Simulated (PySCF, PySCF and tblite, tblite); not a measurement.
**C₂H₈N₂OSi₂: a path driven as rotation about a bond, and NMR exchange**

Aim: the barrier and rate of rotation about a bond in C₂H₈N₂OSi₂ (`N[Si@H]1C[SiH2]N1C=O`), and what it does to NMR lines.

Computed with tblite 0.8.0 (tight binding) and PySCF 2.14.0 (DFT, with response routines of our own); each step states its level. Atoms count from 0 throughout.

### Step 1. The starting structure

15 atoms, charge 0, multiplicity 1; geometry from: force field or distance geometry start.

Bonds of the start (Å): C2–H10 1.09, C2–H11 1.09, C2–Si3 1.89, C5–H14 1.10, C5–O6 1.23, N0–H7 1.02, N0–H8 1.01, N0–Si1 1.69, N4–C5 1.36, Si1–C2 1.86, Si1–H9 1.48, Si1–N4 1.72, Si3–H12 1.49, Si3–H13 1.48, Si3–N4 1.75.

### Step 2. GFN2-xTB relaxation, start minimum

Job settings and geometry (Å):

```
{"job": {"xc": "GFN2-xTB", "basis": "xTB", "kind": "relax"}, "charge": 0, "multiplicity": 1}
N      2.091700    -0.861300     0.204500
Si     0.797000     0.203200     0.448000
C      0.522300     1.396200    -0.946400
Si    -1.156800     0.535500    -1.116500
N     -0.614100    -0.677500     0.026900
C     -1.462400    -1.191700     0.952700
O     -1.151200    -1.574100     2.074400
H      1.869300    -1.728400     0.684400
H      2.923800    -0.510000     0.666300
H      0.782300     0.758500     1.823100
H      0.449300     2.450900    -0.670400
H      1.162900     1.270900    -1.813600
H     -2.296400     1.285300    -0.520100
H     -1.419300    -0.070500    -2.437400
H     -2.502900    -1.278900     0.602100
```

The run is started by

```console
$ OMP_NUM_THREADS=1 python ens_run.py task.json out
```

One launch serves the whole session.

Standard output:

```text
step      E/eV     max force
  0    -592.05459    2.518
  1    -592.20227    1.652
  2    -592.26221    1.206
  3    -592.32136    0.741
  4    -592.39085    0.576
  5    -592.43295    0.610
  6    -592.47285    0.408
  7    -592.49756    0.354
  8    -592.51388    0.348
  9    -592.52348    0.329
 10    -592.53325    0.290
 11    -592.54485    0.258
 12    -592.55549    0.239
 13    -592.56393    0.201
 14    -592.57101    0.192
 15    -592.57780    0.186
 16    -592.58416    0.170
 17    -592.58911    0.151
 18    -592.59333    0.159
 19    -592.59863    0.230
 20    -592.60562    0.240
 21    -592.61236    0.268
 22    -592.61719    0.210
 23    -592.62049    0.120
 24    -592.62305    0.122
 25    -592.62585    0.129
 26    -592.62869    0.178
 27    -592.63113    0.162
 28    -592.63312    0.098
 29    -592.63458    0.081
 30    -592.63552    0.082
 31    -592.63619    0.100
 32    -592.63691    0.069
 33    -592.63813    0.078
 34    -592.63905    0.076
 35    -592.63985    0.066
 36    -592.64042    0.057
 37    -592.64105    0.060
 38    -592.64170    0.064
 39    -592.64230    0.067
 40    -592.64275    0.062
 41    -592.64312    0.039
 42    -592.64344    0.047
 43    -592.64369    0.042
 44    -592.64389    0.039
 45    -592.64408    0.040
 46    -592.64430    0.042
 47    -592.64456    0.036
 48    -592.64480    0.036
 49    -592.64499    0.035
 50    -592.64515    0.033
 51    -592.64531    0.027
 52    -592.64548    0.040
 53    -592.64567    0.039
 54    -592.64580    0.025
 55    -592.64586    0.012
 56    -592.64589    0.010
 57    -592.64590    0.010
 58    -592.64592    0.016
 59    -592.64596    0.021
 60    -592.64600    0.021
 61    -592.64605    0.015
 62    -592.64609    0.014
 63    -592.64612    0.017
 64    -592.64615    0.018
 65    -592.64618    0.013
 66    -592.64620    0.010
 67    -592.64621    0.011
 68    -592.64623    0.016
 69    -592.64626    0.023
 70    -592.64632    0.023
 71    -592.64636    0.014
 72    -592.64639    0.011
 73    -592.64640    0.011
 74    -592.64643    0.013
 75    -592.64646    0.013
 76    -592.64650    0.015
 77    -592.64653    0.015
 78    -592.64655    0.011
 79    -592.64658    0.012
 80    -592.64660    0.012
 81    -592.64663    0.011
 82    -592.64664    0.012
 83    -592.64666    0.010
 84    -592.64667    0.009
 85    -592.64668    0.010
 86    -592.64670    0.010
 87    -592.64672    0.010
 88    -592.64673    0.010
 89    -592.64675    0.008
 90    -592.64676    0.006
 91    -592.64676    0.005
 92    -592.64677    0.005
 93    -592.64677    0.006
 94    -592.64678    0.006
 95    -592.64679    0.007
 96    -592.64679    0.006
 97    -592.64680    0.007
 98    -592.64680    0.007
 99    -592.64681    0.005
100    -592.64681    0.005
101    -592.64682    0.007
102    -592.64682    0.006
103    -592.64683    0.006
104    -592.64683    0.005
105    -592.64683    0.005
106    -592.64684    0.006
107    -592.64684    0.005
108    -592.64684    0.005
109    -592.64685    0.005
110    -592.64685    0.005
111    -592.64686    0.007
112    -592.64686    0.007
113    -592.64687    0.005
114    -592.64687    0.005
115    -592.64687    0.005
116    -592.64687    0.005
117    -592.64688    0.004
118    -592.64688    0.003
119    -592.64688    0.003
120    -592.64688    0.003
121    -592.64688    0.003
```

Relaxing gained 0.592 eV and moved the atoms by 0.28 Å on average (rms).

### Step 3. Relaxed scan, rotation

Job settings and geometry (Å):

```
{"job": {"xc": "GFN2-xTB", "basis": "xTB", "coordinate": [["t", [6, 5, 4, 3], 0.25], ["t", [6, 5, 4, 1], 0.25], ["t", [14, 5, 4, 3], 0.25], ["t", [14, 5, 4, 1], 0.25]], "kind": "drive"}, "charge": 0, "multiplicity": 1}
N      1.939725    -0.929288     0.349456
Si     0.821087     0.345927     0.612335
C      0.509385     1.429804    -0.938107
Si    -1.224074     0.656221    -1.144316
N     -0.801751    -0.293744     0.274514
C     -1.362506    -1.300503     0.936806
O     -0.834920    -1.880519     1.860192
H      1.696383    -1.804457     0.791014
H      2.924840    -0.750493     0.460373
H      0.816148     1.055164     1.891101
H      0.516263     2.500071    -0.758549
H      1.187315     1.243687    -1.764947
H     -2.370635     1.515587    -0.855324
H     -1.451079    -0.201309    -2.304458
H     -2.370597    -1.578157     0.567997
```

Standard output:

```text
point  coordinate     E/eV
  0     12.300     -592.61104
  1     26.800     -592.50980
  2     41.400     -592.35816
  3     56.400     -592.18390
  4     71.900     -592.03147
  5     87.800     -591.95466
  6    103.700     -591.99554
  7    119.300     -592.12591
  8    134.400     -592.28809
  9    149.100     -592.43687
 10    163.600     -592.54198
 11    178.000     -592.58620
```

The highest point is number 5, 15.1 kcal/mol above the first.

### Step 4. Nudged elastic band, leg 1

The job, as its differences from that of step 3:

```diff
@@ -1,2 +1,2 @@
-{"job": {"xc": "GFN2-xTB", "basis": "xTB", "coordinate": [["t", [6, 5, 4, 3], 0.25], ["t", [6, 5, 4, 1], 0.25], ["t", [14, 5, 4, 3], 0.25], ["t", [14, 5, 4, 1], 0.25]], "kind": "drive"}, "charge": 0, "multiplicity": 1}
+{"job": {"xc": "GFN2-xTB", "basis": "xTB", "kind": "neb"}, "charge": 0, "multiplicity": 1}
 N      1.939725    -0.929288     0.349456
```

Standard output:

```text
image   E - E0 / eV
  0       0.0000
  1       0.1831
  2       0.5439
  3       0.6950
  4       0.4045
  5       0.1292
  6       0.0573
```

The highest point is number 3, 16.0 kcal/mol above the first.

### Step 5. Saddle search, leg 1

Job settings and geometry (Å):

```
{"job": {"xc": "GFN2-xTB", "basis": "xTB", "kind": "saddle"}, "charge": 0, "multiplicity": 1}
N      2.009382    -0.968616     0.290199
Si     0.853511     0.281022     0.544282
C      0.513524     1.427302    -0.943054
Si    -1.262051     0.725091    -1.038945
N     -0.728890    -0.408461     0.186928
C     -1.422919    -1.308924     0.940437
O     -2.070184    -1.062922     1.921046
H      1.830659    -1.868197     0.707616
H      2.989642    -0.749389     0.350729
H      0.885832     0.934325     1.855096
H      0.581848     2.489311    -0.732759
H      1.119599     1.237210    -1.822606
H     -2.316390     1.629334    -0.586223
H     -1.658705     0.002774    -2.247247
H     -1.324859    -2.359860     0.574501
```

Standard output:

```text
step      E/eV     max force
  0    -591.95190   0.0285
  1    -591.95472   0.1110
  2    -591.95419   0.0478
  3    -591.95487   0.0175
  4    -591.95510   0.0615
  5    -591.95509   0.0094
  6    -591.95517   0.0149
  7    -591.95518   0.0014
lowest wavenumbers (cm-1): -255.8 72.4 91.6 113.7 148.1 200.3
```

Point group C1; 1 imaginary mode, 256i cm⁻¹, carried by H14, O6, C5. Steps downhill from it reached both ends.

### Step 6. Saddle search, other pyramid

Job settings and geometry (Å):

```
{"job": {"xc": "GFN2-xTB", "basis": "xTB", "kind": "saddle"}, "charge": 0, "multiplicity": 1}
N     -2.321022     1.583070    -0.986815
Si    -1.143569     0.369427    -1.310499
C      0.654968     1.004722    -1.290094
Si     0.978814    -0.044319     0.273896
N     -0.737495    -0.402076     0.220156
C     -1.468499    -1.292681     0.950815
O     -2.141639    -1.038186     1.911787
H     -3.162677     1.315099    -0.501909
H     -2.538992     2.248362    -1.710022
H     -1.478618    -0.609444    -2.347012
H      1.252460     0.739519    -2.155753
H      0.757890     2.074991    -1.145888
H      1.828269    -1.217038     0.078159
H      1.296607     0.649082     1.522284
H     -1.388985    -2.342237     0.577272
```

Standard output:

```text
step      E/eV     max force
  0    -591.92211   0.3595
  1    -591.94779   0.2123
  2    -591.96217   0.3002
  3    -591.96635   0.4585
  4    -591.95905   0.8235
  5    -591.96961   0.1037
  6    -591.97311   0.0264
  7    -591.97553   0.1529
  8    -591.97437   0.0194
  9    -591.97579   0.0548
 10    -591.97490   0.0163
 11    -591.97572   0.0154
 12    -591.97671   0.0364
 13    -591.97615   0.0136
 14    -591.97670   0.0166
 15    -591.97721   0.0213
 16    -591.97764   0.0185
 17    -591.97813   0.0280
 18    -591.97850   0.0331
 19    -591.97880   0.0303
 20    -591.97895   0.0283
 21    -591.97899   0.0030
lowest wavenumbers (cm-1): -254.4 69.7 75.1 132.8 161.7 198.9
```

Point group C1; 1 imaginary mode, 254i cm⁻¹, carried by H14, O6, C5. Steps downhill from it reached both ends.

### Step 7. Shieldings, start: PBE0/pcSseg-1

Job settings and geometry (Å):

```
{"job": {"kind": "nmr", "xc": "PBE0", "basis": "pcSseg-1", "pop": false}, "charge": 0, "multiplicity": 1}
N      1.939725    -0.929288     0.349456
Si     0.821087     0.345927     0.612335
C      0.509385     1.429804    -0.938107
Si    -1.224074     0.656221    -1.144316
N     -0.801751    -0.293744     0.274514
C     -1.362506    -1.300503     0.936806
O     -0.834920    -1.880519     1.860192
H      1.696383    -1.804457     0.791014
H      2.924840    -0.750493     0.460373
H      0.816148     1.055164     1.891101
H      0.516263     2.500071    -0.758549
H      1.187315     1.243687    -1.764947
H     -2.370635     1.515587    -0.855324
H     -1.451079    -0.201309    -2.304458
H     -2.370597    -1.578157     0.567997
```

Standard output:

```text
coarse grid: 13592 points
cycle   1  E = -844.0090782375  dE =  1.033e+00  |g| = 9.341e-01  |ddm| = 3.604e+00
cycle   2  E = -843.5271439072  dE =  4.819e-01  |g| = 1.785e+00  |ddm| = 2.255e+00
cycle   3  E = -844.1657375932  dE = -6.386e-01  |g| = 3.148e-01  |ddm| = 1.738e+00
cycle   4  E = -844.1851213963  dE = -1.938e-02  |g| = 9.393e-02  |ddm| = 2.951e-01
cycle   5  E = -844.1868446299  dE = -1.723e-03  |g| = 2.317e-02  |ddm| = 8.445e-02
cycle   6  E = -844.1869434065  dE = -9.878e-05  |g| = 8.515e-03  |ddm| = 2.261e-02
cycle   7  E = -844.1869592355  dE = -1.583e-05  |g| = 1.756e-03  |ddm| = 7.917e-03
cycle   8  E = -844.1869598800  dE = -6.445e-07  |g| = 5.517e-04  |ddm| = 2.183e-03
final grid: 122440 points
cycle   9  E = -844.2311832716  dE = -8.575e-06  |g| = 1.189e-02  |ddm| = 2.060e-02
cycle  10  E = -844.2311106974  dE =  7.257e-05  |g| = 2.273e-02  |ddm| = 2.334e-02
cycle  11  E = -844.2312100663  dE = -9.937e-05  |g| = 2.355e-03  |ddm| = 1.592e-02
cycle  12  E = -844.2312112194  dE = -1.153e-06  |g| = 2.422e-04  |ddm| = 1.932e-03
cycle  13  E = -844.2312112303  dE = -1.091e-08  |g| = 9.520e-05  |ddm| = 3.185e-04
cycle  14  E = -844.2312112322  dE = -1.922e-09  |g| = 2.659e-05  |ddm| = 1.040e-04
cycle  15  E = -844.2312112323  dE = -1.469e-10  |g| = 7.835e-06  |ddm| = 3.097e-05
converged SCF energy = -844.2312112323

GIAO shielding tensors (ppm)
atom      isotropic    diamagn.    paramagn.     s11        s22        s33       span
  0 N      244.548     317.716     -73.167    219.645    255.719    258.280     38.635
  1 Si     363.932     882.425    -518.493    332.897    368.074    390.825     57.928
  2 C      188.094     260.837     -72.742    175.222    183.503    205.558     30.336
  3 Si     379.780     882.242    -502.462    356.887    370.640    411.811     54.924
  4 N      124.364     337.380    -213.016     14.406    146.470    212.216    197.810
  5 C       16.367     244.556    -228.189    -73.350     30.194     92.258    165.608
  6 O     -136.443     401.758    -538.201   -433.058   -261.449    285.178    718.236
  7 H       29.947      31.771      -1.824     21.666     27.582     40.594     18.928
  8 H       31.262      29.899       1.363     24.552     26.339     42.895     18.344
  9 H       25.762      30.354      -4.591     22.231     23.819     31.237      9.007
 10 H       31.333      31.192       0.141     27.276     27.728     38.995     11.719
 11 H       31.224      31.982      -0.758     27.310     28.200     38.163     10.854
 12 H       26.365      29.817      -3.452     23.278     23.949     31.868      8.591
 13 H       26.260      30.158      -3.898     23.216     23.848     31.716      8.500
 14 H       23.440      27.300      -3.859     19.360     23.492     27.468      8.108
```

Run time: 20 s. Hardware: 1 thread of Arm Neoverse V1, shared host; peak memory 0.85 GiB.

This run: HOMO -7.37 eV, LUMO -0.36 eV; dipole 3.15 D.

### Step 8. Shieldings: PBE0/pcSseg-1

Job settings and geometry (Å):

```
{"job": {"kind": "nmr", "xc": "PBE0", "basis": "pcSseg-1", "pop": false}, "charge": 0, "multiplicity": 1}
N     -2.253820     1.539182    -0.885541
Si    -1.106496     0.366132    -1.387739
C      0.702897     0.972439    -1.337962
Si     0.943762     0.019751     0.303447
N     -0.656029    -0.626877     0.004457
C     -1.509335    -1.310375     0.817190
O     -2.174391    -0.838049     1.700383
H     -2.797810     1.334823    -0.061951
H     -2.789395     2.069026    -1.551440
H     -1.519758    -0.516045    -2.482324
H      1.325228     0.625804    -2.156398
H      0.832662     2.047491    -1.271058
H      1.897688    -1.090135     0.311658
H      1.066607     0.844080     1.503324
H     -1.574297    -2.398957     0.580331
```

Standard output:

```text
coarse grid: 13592 points
cycle   1  E = -843.9835306255  dE =  1.034e+00  |g| = 9.437e-01  |ddm| = 3.627e+00
cycle   2  E = -843.5830470092  dE =  4.005e-01  |g| = 1.704e+00  |ddm| = 2.100e+00
cycle   3  E = -844.1505647824  dE = -5.675e-01  |g| = 2.646e-01  |ddm| = 1.539e+00
cycle   4  E = -844.1639046361  dE = -1.334e-02  |g| = 8.229e-02  |ddm| = 2.633e-01
cycle   5  E = -844.1652123769  dE = -1.308e-03  |g| = 1.814e-02  |ddm| = 7.652e-02
cycle   6  E = -844.1652702091  dE = -5.783e-05  |g| = 6.672e-03  |ddm| = 1.712e-02
cycle   7  E = -844.1652800589  dE = -9.850e-06  |g| = 1.570e-03  |ddm| = 6.705e-03
final grid: 122440 points
cycle   8  E = -844.2097273595  dE = -3.481e-06  |g| = 1.369e-02  |ddm| = 2.162e-02
cycle   9  E = -844.2096370405  dE =  9.032e-05  |g| = 2.577e-02  |ddm| = 2.756e-02
cycle  10  E = -844.2097624661  dE = -1.254e-04  |g| = 2.634e-03  |ddm| = 1.821e-02
cycle  11  E = -844.2097639047  dE = -1.439e-06  |g| = 2.064e-04  |ddm| = 2.141e-03
cycle  12  E = -844.2097639118  dE = -7.088e-09  |g| = 8.305e-05  |ddm| = 2.693e-04
cycle  13  E = -844.2097639131  dE = -1.309e-09  |g| = 3.434e-05  |ddm| = 1.034e-04
cycle  14  E = -844.2097639134  dE = -2.515e-10  |g| = 8.202e-06  |ddm| = 3.638e-05
converged SCF energy = -844.2097639134

GIAO shielding tensors (ppm)
atom      isotropic    diamagn.    paramagn.     s11        s22        s33       span
  0 N      241.257     316.946     -75.689    213.188    245.288    265.295     52.107
  1 Si     366.443     881.869    -515.426    335.400    380.406    383.524     48.124
  2 C      183.735     261.271     -77.536    170.384    177.840    202.980     32.595
  3 Si     375.401     882.529    -507.128    347.306    360.687    418.210     70.905
  4 N      149.483     339.276    -189.793     93.166    131.110    224.172    131.007
  5 C        2.208     243.038    -240.830    -93.637     12.201     88.060    181.697
  6 O     -286.854     399.039    -685.894   -718.735   -428.447    286.619   1005.353
  7 H       30.151      31.671      -1.520     22.389     27.596     40.467     18.079
  8 H       31.208      28.380       2.829     24.183     26.228     43.214     19.030
  9 H       25.750      29.339      -3.589     21.968     23.722     31.559      9.592
 10 H       31.139      31.643      -0.504     27.049     27.974     38.395     11.346
 11 H       31.197      32.018      -0.822     27.089     28.593     37.908     10.819
 12 H       26.303      30.554      -4.252     22.932     24.074     31.902      8.970
 13 H       26.176      31.105      -4.928     23.060     24.083     31.386      8.325
 14 H       22.386      26.642      -4.256     18.608     21.492     27.057      8.449
```

Run time: 20 s. Hardware: 1 thread of Arm Neoverse V1, shared host; peak memory 0.86 GiB.

This run: HOMO -7.40 eV, LUMO -0.48 eV; dipole 2.76 D.

### Step 9. Shieldings, end: PBE0/pcSseg-1

Job settings and geometry (Å):

```
{"job": {"kind": "nmr", "xc": "PBE0", "basis": "pcSseg-1", "pop": false}, "charge": 0, "multiplicity": 1}
N      1.983827    -1.029354     0.086085
Si     0.931665     0.247666     0.549411
C      0.511107     1.443056    -0.876113
Si    -1.269715     0.730015    -0.963898
N     -0.732873    -0.307536     0.366557
C     -1.482349    -1.217641     0.983399
O     -2.634903    -1.458199     0.709157
H      1.804750    -1.956672     0.437132
H      2.974703    -0.859864     0.037260
H      1.116982     0.824710     1.883889
H      0.564138     2.496892    -0.622414
H      1.099500     1.305337    -1.777535
H     -2.331054     1.626995    -0.523642
H     -1.601838    -0.053559    -2.146268
H     -0.948123    -1.754290     1.796400
```

Standard output:

```text
coarse grid: 13592 points
cycle   1  E = -844.0051911934  dE =  1.034e+00  |g| = 9.384e-01  |ddm| = 3.607e+00
cycle   2  E = -843.5156125939  dE =  4.896e-01  |g| = 1.800e+00  |ddm| = 2.310e+00
cycle   3  E = -844.1634379994  dE = -6.478e-01  |g| = 3.217e-01  |ddm| = 1.779e+00
cycle   4  E = -844.1838275938  dE = -2.039e-02  |g| = 9.147e-02  |ddm| = 3.016e-01
cycle   5  E = -844.1854615897  dE = -1.634e-03  |g| = 2.352e-02  |ddm| = 8.058e-02
cycle   6  E = -844.1855637539  dE = -1.022e-04  |g| = 8.215e-03  |ddm| = 2.184e-02
cycle   7  E = -844.1855782223  dE = -1.447e-05  |g| = 1.737e-03  |ddm| = 7.546e-03
cycle   8  E = -844.1855788641  dE = -6.419e-07  |g| = 5.686e-04  |ddm| = 2.282e-03
final grid: 122440 points
cycle   9  E = -844.2295641425  dE = -1.059e-05  |g| = 1.168e-02  |ddm| = 2.136e-02
cycle  10  E = -844.2294921022  dE =  7.204e-05  |g| = 2.252e-02  |ddm| = 2.321e-02
cycle  11  E = -844.2295900275  dE = -9.793e-05  |g| = 2.325e-03  |ddm| = 1.597e-02
cycle  12  E = -844.2295911464  dE = -1.119e-06  |g| = 2.346e-04  |ddm| = 1.893e-03
cycle  13  E = -844.2295911568  dE = -1.042e-08  |g| = 9.856e-05  |ddm| = 3.424e-04
cycle  14  E = -844.2295911589  dE = -2.075e-09  |g| = 2.489e-05  |ddm| = 9.805e-05
cycle  15  E = -844.2295911590  dE = -1.346e-10  |g| = 7.298e-06  |ddm| = 3.221e-05
converged SCF energy = -844.2295911590

GIAO shielding tensors (ppm)
atom      isotropic    diamagn.    paramagn.     s11        s22        s33       span
  0 N      241.920     317.267     -75.347    211.646    251.310    262.804     51.158
  1 Si     365.917     881.958    -516.041    339.162    366.525    392.063     52.901
  2 C      188.380     260.897     -72.517    176.291    184.095    204.753     28.461
  3 Si     381.632     882.212    -500.580    363.492    371.318    410.085     46.593
  4 N      121.412     335.619    -214.206     22.465    144.637    197.135    174.670
  5 C       19.195     245.242    -226.047    -74.315     37.703     94.197    168.512
  6 O     -140.803     399.553    -540.356   -448.663   -265.429    291.683    740.346
  7 H       30.682      31.468      -0.786     23.528     27.145     41.374     17.846
  8 H       31.188      29.768       1.421     24.297     26.457     42.811     18.514
  9 H       25.773      29.923      -4.150     22.018     23.895     31.406      9.388
 10 H       31.388      31.250       0.138     27.267     27.901     38.996     11.729
 11 H       31.329      31.978      -0.649     27.411     28.202     38.373     10.962
 12 H       26.465      30.137      -3.671     23.320     24.103     31.973      8.653
 13 H       26.322      30.439      -4.116     23.203     23.880     31.883      8.680
 14 H       23.401      28.161      -4.760     19.110     23.744     27.348      8.238
```

Wall time 20 s (1 thread of Arm Neoverse V1, shared host); peak memory 0.86 GiB.

This run: HOMO -7.33 eV, LUMO -0.24 eV; dipole 4.80 D.

(Part 1 of 2 ends here.)
